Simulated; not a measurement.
# interstitial Li in Si: molecular dynamics, part 3 of 3

Purpose: to see whether the interstitial stays in its void or moves on. The start is relaxed first. Runs: 120 steps of 1.5 fs under a Nosé-Hoover thermostat at 1500 K; 80 steps of 1.5 fs under a Langevin thermostat at 2100 K. The host cell (diamond) has 16 atoms; the extra atom is the last.

DFT LDA, plane waves, PAW, scalar-relativistic, collinear spin. The steps go on from the part before.

### Step 11. Positions and forces

Extended XYZ, with forces in eV/Å:

```xyz
17
Lattice="0.000 5.430 5.430 5.430 0.000 5.430 5.430 5.430 0.000" Properties=species:S:1:pos:R:3:forces:R:3 pbc="T T T" time_fs=19.5 T=1251 dE=2.3752
Si    0.087   -0.018   -0.122    1.032    1.526    0.430
Si    1.180    1.747    1.221   -1.408   -4.068    0.816
Si    2.917    2.477    0.374    2.604    1.568   -2.136
Si    3.899    4.386    1.296    0.471   -0.272    0.937
Si    2.716    0.266    2.725   -1.840   -0.364   -1.546
Si    4.045    1.498    4.085    0.465    0.640    0.631
Si    5.251    2.936    2.591   -0.021   -1.251    0.113
Si    6.915    3.520    4.069    0.297    1.987    0.288
Si   -0.209    2.687    2.599   -0.768    1.924    1.230
Si    1.376    3.913    3.956   -0.472   -1.078    1.508
Si    2.478    5.527    2.811    1.388   -0.768    0.667
Si    4.010    6.759    4.053    1.200   -0.794    1.078
Si    2.728    2.531    5.831    0.806    1.703   -2.656
Si    3.994    4.280    6.705    0.750    0.173    0.452
Si    5.844    5.330    5.363   -2.139   -1.026   -1.226
Si    6.686    6.731    6.900   -1.982    1.243    0.131
Li    9.161    9.946    9.820   -0.383   -1.143   -0.716
17
Lattice="0.000 5.430 5.430 5.430 0.000 5.430 5.430 5.430 0.000" Properties=species:S:1:pos:R:3:forces:R:3 pbc="T T T" time_fs=40.5 T=2055 dE=2.1080
Si    0.058   -0.012   -0.100   -0.139    0.203   -0.387
Si    0.942    1.547    1.207    2.237    0.477    1.308
Si    2.999    2.567    0.333   -1.565   -0.631   -0.477
Si    4.004    4.382    1.272    0.791   -1.261    1.030
Si    2.543    0.318    2.721   -0.594    0.299   -1.406
Si    4.169    1.629    4.361   -1.071   -0.273   -1.275
Si    5.197    2.745    2.619    0.079    0.562    0.371
Si    6.940    3.494    4.052   -0.826    1.519   -0.177
Si   -0.380    2.707    2.746   -0.286    0.568   -1.810
Si    1.024    3.973    3.884    2.777   -0.174    1.284
Si    2.626    5.334    2.758   -1.109    1.567    0.924
Si    4.123    6.732    4.184   -0.673   -1.770    0.380
Si    2.675    2.704    5.723   -0.941    1.070   -0.759
Si    4.007    4.345    6.742   -0.471    0.070    0.661
Si    5.688    5.303    5.312   -0.361   -0.514   -0.173
Si    6.573    6.800    6.885    1.336   -0.953   -0.310
Li    8.812   10.176    9.803    0.816   -0.761    0.815
17
Lattice="0.000 5.430 5.430 5.430 0.000 5.430 5.430 5.430 0.000" Properties=species:S:1:pos:R:3:forces:R:3 pbc="T T T" time_fs=60.0 T=1680 dE=2.7609
Si   -0.028   -0.115   -0.128    1.731    1.475    2.065
Si    0.943    1.405    1.364    0.814    0.885   -0.084
Si    2.929    2.647    0.414   -1.805   -2.109   -1.135
Si    4.172    4.253    1.435   -0.247   -0.561    0.833
Si    2.365    0.300    2.777    1.559   -1.293    0.760
Si    4.253    1.560    4.503   -2.331    1.233   -1.946
Si    5.228    2.652    2.682    0.372   -0.544    0.546
Si    6.833    3.621    4.040    0.501    1.298    0.176
Si   -0.532    2.680    2.741    0.471   -0.095   -0.567
Si    0.965    3.958    3.952    2.438   -1.563   -0.952
Si    2.674    5.187    2.834   -1.286    1.980    0.327
Si    4.105    6.540    4.306   -1.861    0.842   -0.700
Si    2.602    2.922    5.442   -0.462    0.008    1.267
Si    4.129    4.478    6.817   -2.048   -0.593    0.050
Si    5.693    5.308    5.260    0.056   -1.214    0.219
Si    6.505    6.764    6.755    2.809    0.222    0.356
Li    8.997    9.889    9.962   -0.711    0.031   -1.216
17
Lattice="0.000 5.430 5.430 5.430 0.000 5.430 5.430 5.430 0.000" Properties=species:S:1:pos:R:3:forces:R:3 pbc="T T T" time_fs=79.5 T=1740 dE=4.3769
Si    0.067   -0.188   -0.117    0.599    0.753    1.650
Si    1.159    1.247    1.423   -1.399   -0.112    0.426
Si    2.689    2.480    0.340    0.235    0.663   -0.101
Si    4.221    4.109    1.573   -2.297    0.824   -0.954
Si    2.460    0.165    2.950    1.426   -0.136    0.239
Si    4.265    1.573    4.521   -2.345    0.022   -0.638
Si    5.303    2.748    2.874    0.480   -2.854   -1.350
Si    6.671    3.848    4.132    4.803   -4.039   -2.633
Si   -0.640    2.477    2.552    1.559   -0.129    0.687
Si    1.203    3.820    3.961   -4.161    0.673   -4.286
Si    2.486    5.279    2.841    0.671    1.267   -1.689
Si    3.870    6.494    4.336    0.516   -0.194   -0.950
Si    2.479    3.103    5.322    4.154   -3.133    5.057
Si    4.099    4.420    6.895   -1.175   -0.256   -0.767
Si    5.812    5.227    5.194   -5.788    4.379    3.482
Si    6.535    6.725    6.576    2.090    2.045    2.461
Li    9.004    9.569    9.942    0.634    0.229   -0.634
17
Lattice="0.000 5.430 5.430 5.430 0.000 5.430 5.430 5.430 0.000" Properties=species:S:1:pos:R:3:forces:R:3 pbc="T T T" time_fs=100.5 T=2924 dE=2.0059
Si    0.261   -0.289    0.003   -0.950    0.491    0.380
Si    1.179    1.252    1.539   -1.060   -1.967    1.146
Si    2.326    2.481    0.244    3.712    0.995   -0.029
Si    4.006    4.072    1.589    0.147   -0.763   -0.290
Si    2.732    0.252    3.037   -0.958   -0.491   -0.685
Si    3.962    1.582    4.505    1.788   -1.475   -0.223
Si    5.451    2.471    2.913   -1.797    1.456   -0.002
Si    6.897    3.761    4.136   -1.779    2.498   -0.753
Si   -0.562    2.333    2.563    0.097    1.148    0.521
Si    1.234    3.844    3.519   -1.631   -1.829    2.446
Si    2.342    5.457    2.654    2.708    1.284   -0.578
Si    3.802    6.521    4.305   -1.124    0.633   -0.756
Si    2.647    3.113    5.538   -1.569   -0.155   -0.795
Si    3.935    4.302    6.964    1.448    0.536   -0.200
Si    5.507    5.434    5.349    0.249   -0.814    1.285
Si    6.752    7.031    6.773    0.007   -1.040   -1.478
Li    9.176    9.636    9.951    0.713   -0.509    0.011
17
Lattice="0.000 5.430 5.430 5.430 0.000 5.430 5.430 5.430 0.000" Properties=species:S:1:pos:R:3:forces:R:3 pbc="T T T" time_fs=120.0 T=1931 dE=2.8876
Si    0.218   -0.403    0.105    0.384    1.363    0.607
Si    1.195    1.215    1.735   -0.643    0.272   -1.597
Si    2.349    2.706    0.251    0.472   -1.054    0.585
Si    3.860    4.056    1.440    1.133   -0.685    0.903
Si    2.852    0.306    2.998   -2.179   -2.378   -1.083
Si    3.893    1.373    4.506    3.218    0.794    1.574
Si    5.413    2.516    2.933   -1.884    1.178    0.003
Si    6.818    3.936    4.054   -0.966    2.031    0.650
Si   -0.578    2.381    2.686    0.247    0.798   -1.082
Si    1.221    3.743    3.325    0.121   -0.081    2.309
Si    2.344    5.503    2.424    1.382    0.334    1.098
Si    3.683    6.666    4.282   -1.036   -0.713    0.028
Si    2.638    3.076    5.521   -0.217    0.822   -2.681
Si    3.870    4.319    6.922    0.831   -0.568    0.900
Si    5.232    5.446    5.535    2.127    0.740   -0.960
Si    6.871    7.278    6.808   -2.331   -2.516   -0.202
Li    9.565    9.312    9.927   -0.660   -0.336   -1.052
```

On run 2: Against a set 2100 K the second half averages 2086 K with a spread of 522 K (in equilibrium 17 atoms would scatter by about 416 K, over a far longer run). The farthest move is 0.92 Å against a mean nearest distance of 2.3 Å: a large displacement, and the run is too short to tell whether atoms leave their places. The interstitial Li17 strays up to 0.67 Å from where this run began and ends 0.56 Å from it (the host's drift taken out), so it has kept its site.

### Step 12. What came out

This closing draws on all 3 parts.

| quantity | value |
| --- | --- |
| relaxation of the start | 2 moves, 0.138 eV lower |
| run 1: length | 120 steps of 1.5 fs |
| run 1: temperature, first and last step | 1500 and 892 K |
| run 1: temperature, second half | mean 895 K, from 629 to 1221 K |
| run 1: potential energy, second half | +95 meV/atom from this run's first step |
| run 1: largest change of the conserved energy | 0.41 meV/atom |
| run 1: mean square displacement, second half | Si 0.062, Li 0.037 Å² |
| run 2: length | 80 steps of 1.5 fs |
| run 2: temperature, first and last step | 1976 and 1931 K |
| run 2: temperature, second half | mean 2086 K, from 1366 to 3332 K |
| run 2: potential energy, second half | +176 meV/atom from this run's first step |
| run 2: mean square displacement, second half | Si 0.175, Li 0.109 Å² |

**Reading.** Mean temperatures of the second halves: 895 K, 2086 K. In the last run: the interstitial Li17 strays up to 0.67 Å from where this run began and ends 0.56 Å from it (the host's drift taken out), so it has kept its site. 120 fs on 17 atoms is far too short and small for converged averages.

Wall times with 17 atoms in the input: LDA relaxation, 33 s; LDA dynamics run (2 runs), 9.2 to 14 min each. They ran on one thread of Arm Neoverse V2. Launch command: `dft run input.yaml --threads 1 --pin off --max-ram 3072MiB --backend cpu --events-out ev --progress --plain --runs-dir out`. Each time covers all that its run computed. The machines were shared, so the times are rough. The program was a development build.
